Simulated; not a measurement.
# TiAlO3: a trial structure relaxed

Aim: relax a trial structure of TiAlO3 and see where it ends.

Computed with an electronic-structure code (DFT PBE, scalar-relativistic, plane waves, PAW, unless a step's input says otherwise).

2 further runs of the same task are left out: 1 that didn't finish, 1 set aside as unsound or not needed.

**1. The system as given**

The structure is hexagonal, space group P6mm (No. 183). The conventional cell has a = 3.717 Å, b = 3.717 Å, c = 5.737 Å, α = 90.00°, β = 90.00°, γ = 120.00°. Ti (site symmetry 6mm) has 7 O at 2.03 to 2.16 Å and 1 Al at 2.14 Å as nearest neighbours. Al (site symmetry 6mm) has 1 O at 1.56 Å as nearest neighbours. O (site symmetry 3m) has 3 O at 2.15 Å and 3 Ti at 2.16 Å as nearest neighbours. O (site symmetry 6mm) has 1 Al at 1.56 Å and 1 Ti at 2.03 Å as nearest neighbours.

Coordinates:

```cif
data_structure
_symmetry_space_group_name_H-M 'P 1'
_symmetry_Int_Tables_number 1
_cell_length_a 3.7169
_cell_length_b 3.7169
_cell_length_c 5.7367
_cell_angle_alpha 90.000
_cell_angle_beta 90.000
_cell_angle_gamma 120.000
_cell_volume 68.64
loop_
_atom_site_label
_atom_site_type_symbol
_atom_site_fract_x
_atom_site_fract_y
_atom_site_fract_z
_atom_site_occupancy
Ti1 Ti 0.00000 0.00000 0.66304 1
Al1 Al 0.00000 0.00000 0.28922 1
O1 O 0.33333 0.66667 0.69754 1
O2 O 0.66667 0.33333 0.69754 1
O3 O 0.00000 0.00000 0.01705 1
```

The cell is invented: random cell by space group and Wyckoff sites (P6mm, No. 183). Its size is a rough estimate.

**2. A first look at the guess**

Input file input.yaml:

```yaml
crystal:
  lattice:
    - [3.7168951, 0.0, 0.0]
    - [-1.85844755, 3.21892558, 0.0]
    - [0.0, 0.0, 5.73669419]
  atoms:
    - { symbol: Ti, position: [0.0, 0.0, 0.6630404], spin: 1.0 }
    - { symbol: Al, position: [0.0, 0.0, 0.28921767] }
    - { symbol: O, position: [0.33333333, 0.66666667, 0.69754469] }
    - { symbol: O, position: [0.66666667, 0.33333333, 0.69754469] }
    - { symbol: O, position: [0.0, 0.0, 0.0170511] }
basis:
  ecutwfc: 420
kpoints:
  mp_grid: { grid: [6, 6, 4] }
hamiltonian:
  xc: pbe
scf:
  occupations: { method: gaussian, width: 0.1 }
  lower_state_search: "off"
output:
  forces: true
  stress: true
  eigenvalues: true
  populations: true
magnetization:
  spin_polarized: true
```

The run is started by

```
$ dft run input.yaml --threads 1 --pin off --max-ram 2560MiB --backend cpu --events-out ev --progress --plain --runs-dir out
```

What it wrote, shortened:

```text
[...]
SCF converged after 22 iterations
Magnetization: 0.0000 μB (16.5000 up, 16.5000 down)
Absolute magnetization: 0.0000 μB (∫|ρ↑−ρ↓|, with the PAW one-centre terms)
Spin contamination: 0.0000 ħ² per cell (⟨S²⟩ above its minimum at these occupations)
Per-site moments (μB) at R_I (Å): [(8.846119361671791e-7, 0.8377260894287313), (3.370783872470361e-7, 0.6440512570928817), (-9.062881478326005e-8, 0.8852045344727615), (-9.062881483753649e-8, 0.8852045344727615), (1.8607296138855058e-6, 0.6440512570928817)]
Free energy (F): -4735.989763 eV
[...]
E sigma→0 (E₀):  -4735.983207 eV
Entropy (-TS):   -0.013113 eV (-2.623 meV/atom)
Fermi energy:    5.193136 eV
[...]
  atom   3  O     -0.00000000     0.00000000    -1.76539697
  atom   4  O     -0.00000000     0.00000000    -1.76539697
  atom   5  O      0.00000000    -0.00000000    -4.04876323
[...]
--- Stress (GPa, compression-positive) ---
       -5.998398       0.000000       0.000000
        0.000000      -5.998398      -0.000000
        0.000000      -0.000000      49.331875
  P = ⅓ Tr σ = 12.4450 GPa (124.450 kbar)
--- Band table (eV; the first three rows and the last of 42) ---
[... band rows left out ...]
[...]
--- Löwdin populations: 5 sites ---
  site symbol       q [e]    m [muB]
     0     Ti     10.8006     0.0000
     1     Al      2.4499     0.0000
     2      O      6.4530    -0.0000
     3      O      6.4530    -0.0000
     4      O      6.6941     0.0000
  spilling = 0.004524 (of n_electrons = 33.000000)
```

Wall time 10 s (1 thread of Intel Xeon Platinum 8488C (Sapphire Rapids), shared host); peak memory 0.43 GiB.

By site:

| atom | Löwdin electrons |
| --- | --- |
| Ti1 | 10.80 |
| Al2 | 2.45 |
| O3 | 6.45 |
| O4 | 6.45 |
| O5 | 6.69 |

Read-out: pressure 12.4 GPa, largest force 11.59 eV/Å, gap on this mesh none (metal). A guess like this is first relaxed loosely on the coarse mesh.

(Continued in part 2 of 3.)
